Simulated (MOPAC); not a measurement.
# CH6O3Sn (SMILES C[O][SnH]([OH])[OH]): MNDO, part 2 of 2

MOPAC 23.2.5.

## Step 3: The doublet cation: a single-point energy at MNDO

run.mop

```
MNDO DOUBLET CHARGE=1 DISP 1SCF AUX(PRECISION=9) THREADS=1


C      0.578560 +1     1.664525 +1    -1.023828 +1
O     -0.193607 +1     0.674785 +1    -0.470167 +1
Sn     0.523540 +1    -0.919042 +1     0.466659 +1
O     -0.318060 +1    -2.419531 +1    -0.497019 +1
O     -0.333706 +1    -0.820561 +1     2.239725 +1
H      1.221014 +1     2.190788 +1    -0.270708 +1
H      1.256905 +1     1.288577 +1    -1.833453 +1
H     -0.100932 +1     2.428569 +1    -1.480603 +1
H      2.106198 +1    -1.071055 +1     0.565452 +1
H     -1.207663 +1    -2.259560 +1    -0.740552 +1
H     -1.230312 +1    -0.553169 +1     2.210750 +1
```

Started as:

```
$ mopac run.mop
```

run.out:

```text
MOPAC v23.2.5
MNDO CALCULATION RESULTS

 *  MNDO       - The MNDO Hamiltonian to be used
 *  DOUBLET    - SPIN STATE DEFINED AS A DOUBLET
 *
 *
 *
 *                 CHARGE ON SYSTEM = +1
 *
 *
 *
 *  1SCF       - DO 1 SCF AND THEN STOP
 *  THREADS=1  - MULTI-THREADING NOT USED
 *  AUX        - OUTPUT AUXILIARY INFORMATION
 *  DISP       - PRINT DISPERSION AND HYDROGEN BOND ENERGIES
MNDO DOUBLET CHARGE=1 DISP 1SCF AUX(PRECISION=9) THREADS=1

   ATOM   CHEMICAL          X               Y               Z
  NUMBER   SYMBOL      (ANGSTROMS)     (ANGSTROMS)     (ANGSTROMS)

     1       C          0.57856000  *   1.66452500  *  -1.02382800  *
     2       O         -0.19360700  *   0.67478500  *  -0.47016700  *
     3      Sn          0.52354000  *  -0.91904200  *   0.46665900  *
     4       O         -0.31806000  *  -2.41953100  *  -0.49701900  *
     5       O         -0.33370600  *  -0.82056100  *   2.23972500  *
     6       H          1.22101400  *   2.19078800  *  -0.27070800  *
     7       H          1.25690500  *   1.28857700  *  -1.83345300  *
     8       H         -0.10093200  *   2.42856900  *  -1.48060300  *
     9       H          2.10619800  *  -1.07105500  *   0.56545200  *
    10       H         -1.20766300  *  -2.25956000  *  -0.74055200  *
    11       H         -1.23031200  *  -0.55316900  *   2.21075000  *

          CARTESIAN COORDINATES

    NO.       ATOM           X           Y           Z

     1         C          0.5786      1.6645     -1.0238
     2         O         -0.1936      0.6748     -0.4702
     3        Sn          0.5235     -0.9190      0.4667
     4         O         -0.3181     -2.4195     -0.4970
     5         O         -0.3337     -0.8206      2.2397
     6         H          1.2210      2.1908     -0.2707
     7         H          1.2569      1.2886     -1.8335
     8         H         -0.1009      2.4286     -1.4806
     9         H          2.1062     -1.0711      0.5655
    10         H         -1.2077     -2.2596     -0.7406
    11         H         -1.2303     -0.5532      2.2107

           Empirical Formula: C H6 O3 Sn  =    11 atoms

      MOLECULAR POINT GROUP   :   Cs

 DOUBLET STATE CALCULATION

          UHF CALCULATION, NO. OF ALPHA ELECTRONS =   16
                           NO. OF BETA  ELECTRONS =   15

 -------------------------------------------------------------------------------
 MNDO DOUBLET CHARGE=1 DISP 1SCF AUX(PRECISION=9) THREADS=1

     1SCF WAS SPECIFIED, SO BFGS WAS NOT USED
     SCF FIELD WAS ACHIEVED

                              MNDO CALCULATION

          FINAL HEAT OF FORMATION =        139.01072 KCAL/MOL =     581.62086 KJ/MOL

          TOTAL ENERGY            =     -29141.27978 KCAL/MOL = ELECTRONIC ENERGY + CORE-CORE REPULSION
          ENERGY OF ATOMS         =      29280.29050 KCAL/MOL
                              SUM =        139.01072 KCAL/MOL
          DISPERSION ENERGY       =          0.00000 KCAL/MOL
                              SUM =        139.01072 KCAL/MOL = FINAL HEAT OF FORMATION

          TOTAL ENERGY            =      -1263.68549 EV
          ELECTRONIC ENERGY       =      -3528.73314 EV
          CORE-CORE REPULSION     =       2265.04765 EV
          COSMO AREA              =        131.70 SQUARE ANGSTROMS
          COSMO VOLUME            =        120.66 CUBIC ANGSTROMS

          IONIZATION POTENTIAL    =         16.621158 EV
          ALPHA SOMO LUMO (EV)    =        -16.663 -7.440
          BETA  SOMO LUMO (EV)    =        -16.621 -8.817
          NO. OF ALPHA ELECTRONS  =         16
          NO. OF BETA  ELECTRONS  =         15
          MOLECULAR WEIGHT        =        184.7466         POINT GROUP:  Cs

          MOLECULAR DIMENSIONS (Angstroms)

            Atom       Atom       Distance
            H    11    H     7     5.09253
            H     6    H    10     4.47840
            H     9    H     8     4.10381

          SCF CALCULATIONS        =          1

          WALL-CLOCK TIME         =      0.016 SECONDS
          COMPUTATION TIME        =      0.016 SECONDS

   ATOM   CHEMICAL          X               Y               Z
  NUMBER   SYMBOL      (ANGSTROMS)     (ANGSTROMS)     (ANGSTROMS)

     1       C          0.57856000  *   1.66452500  *  -1.02382800  *
     2       O         -0.19360700  *   0.67478500  *  -0.47016700  *
     3      Sn          0.52354000  *  -0.91904200  *   0.46665900  *
     4       O         -0.31806000  *  -2.41953100  *  -0.49701900  *
     5       O         -0.33370600  *  -0.82056100  *   2.23972500  *
     6       H          1.22101400  *   2.19078800  *  -0.27070800  *
     7       H          1.25690500  *   1.28857700  *  -1.83345300  *
     8       H         -0.10093200  *   2.42856900  *  -1.48060300  *
     9       H          2.10619800  *  -1.07105500  *   0.56545200  *
    10       H         -1.20766300  *  -2.25956000  *  -0.74055200  *
    11       H         -1.23031200  *  -0.55316900  *   2.21075000  *

                             CARTESIAN COORDINATES

   1    C        0.578560000     1.664525000    -1.023828000
   2    O       -0.193607000     0.674785000    -0.470167000
   3   Sn        0.523540000    -0.919042000     0.466659000
   4    O       -0.318060000    -2.419531000    -0.497019000
   5    O       -0.333706000    -0.820561000     2.239725000
   6    H        1.221014000     2.190788000    -0.270708000
   7    H        1.256905000     1.288577000    -1.833453000
   8    H       -0.100932000     2.428569000    -1.480603000
   9    H        2.106198000    -1.071055000     0.565452000
  10    H       -1.207663000    -2.259560000    -0.740552000
  11    H       -1.230312000    -0.553169000     2.210750000

           Empirical Formula: C H6 O3 Sn  =    11 atoms

      MOLECULAR POINT GROUP   :   Cs

          ALPHA EIGENVALUES
 -50.22306 -44.02595 -43.40612 -34.25284 -26.19166 -23.88578 -23.87831 -22.98836
 -22.24026 -20.06809 -19.27278 -18.69341 -18.50887 -17.25667 -16.86831 -16.66289
  -7.43970  -4.08907  -2.80289  -2.78658  -2.32208  -2.24943  -1.48365  -0.75553
   1.81267   1.84967

           BETA EIGENVALUES
 -47.89063 -43.97005 -43.35903 -33.43904 -25.95444 -23.60799 -22.55951 -22.37803
 -20.81808 -20.02274 -18.59050 -18.23998 -17.30069 -16.82209 -16.62116  -8.81726
  -7.23126  -3.89696  -2.75333  -2.71674  -2.14793  -1.98379  -1.13887  -0.70856
   1.81905   1.85607

              NET ATOMIC CHARGES AND DIPOLE CONTRIBUTIONS

  ATOM NO.   TYPE          CHARGE      No. of ELECS.   s-Pop       p-Pop
    1          C           0.079234        3.9208     1.24336     2.67740
    2          O          -0.061833        6.0618     1.83259     4.22925
    3         Sn           0.787285        3.2127     1.43152     1.78119
    4          O          -0.345416        6.3454     1.83122     4.51420
    5          O          -0.345731        6.3457     1.83119     4.51454
    6          H           0.125412        0.8746     0.87459
    7          H           0.126984        0.8730     0.87302
    8          H           0.087046        0.9130     0.91295
    9          H           0.140095        0.8599     0.85991
   10          H           0.203431        0.7966     0.79657
   11          H           0.203493        0.7965     0.79651
 DIPOLE           X         Y         Z       TOTAL
 POINT-CHG.     2.336     5.317    -3.072     6.569
 HYBRID        -1.673     0.768    -0.459     1.897
 SUM            0.663     6.084    -3.531     7.066

          ATOMIC ORBITAL ELECTRON POPULATIONS

     Atom    s        px        py        pz
    1  C   1.24336   0.91343   0.84213   0.92184
    2  O   1.83259   1.70280   1.31265   1.21379
    3 Sn   1.43152   0.76813   0.45737   0.55570
    4  O   1.83122   1.30109   1.41598   1.79712
    5  O   1.83119   1.28925   1.88758   1.33772
    6  H   0.87459
    7  H   0.87302
    8  H   0.91295
    9  H   0.85991
   10  H   0.79657
   11  H   0.79651

                    (SZ)    =    0.500000
                    (S**2)  =    0.757336

          ATOMIC ORBITAL SPIN POPULATIONS

    Atom   Total    s     px     py     pz
         Atomic
    1  C -0.0572 -0.009 -0.022 -0.017 -0.010
    2  O  0.8766  0.018  0.012  0.229  0.617
    3 Sn -0.0312  0.002 -0.003 -0.016 -0.014
    4  O  0.0137 -0.001  0.000  0.011  0.003
    5  O  0.0133 -0.001  0.000 -0.003  0.016
    6  H  0.0952  0.095
    7  H  0.0977  0.098
    8  H  0.0023  0.002
    9  H -0.0097 -0.010
   10  H -0.0004 -0.000
   11  H -0.0004 -0.000

 *                    *
 * JOB ENDED NORMALLY *
 *                    *

 TOTAL JOB TIME:             0.02 SECONDS

 == MOPAC DONE ==
```

Run time: 0.04 s. Hardware: 1 thread of Intel Xeon Platinum 8375C at 2.90GHz (Ice Lake), shared host.

## Step 4: Summary of results

What follows sums up all 2 parts.

Level: MNDO.

```
                                          quantity           value
                    run 2, MNDO: heat of formation  -92.9 kcal/mol
           run 2, MNDO: lowest harmonic wavenumber          8 cm⁻¹
          run 2, MNDO: highest harmonic wavenumber       4086 cm⁻¹
                    run 2, MNDO: zero-point energy    208.1 kJ/mol
                      doublet cation: total energy    -46.43959 Eh
        doublet cation: HOMO energy (over α and β)       -16.62 eV
        doublet cation: LUMO energy (over α and β)        -8.82 eV
                 doublet cation: heat of formation  139.0 kcal/mol
                              doublet cation: ⟨S²⟩           0.757
vertical ionisation energy (to the doublet cation)       10.059 eV
```

What this shows: The vertical ionisation energy comes to 10.06 eV (971 kJ/mol). All 27 modes (run 2, MNDO) are real, though the softest (8 cm⁻¹) is within numerical noise.
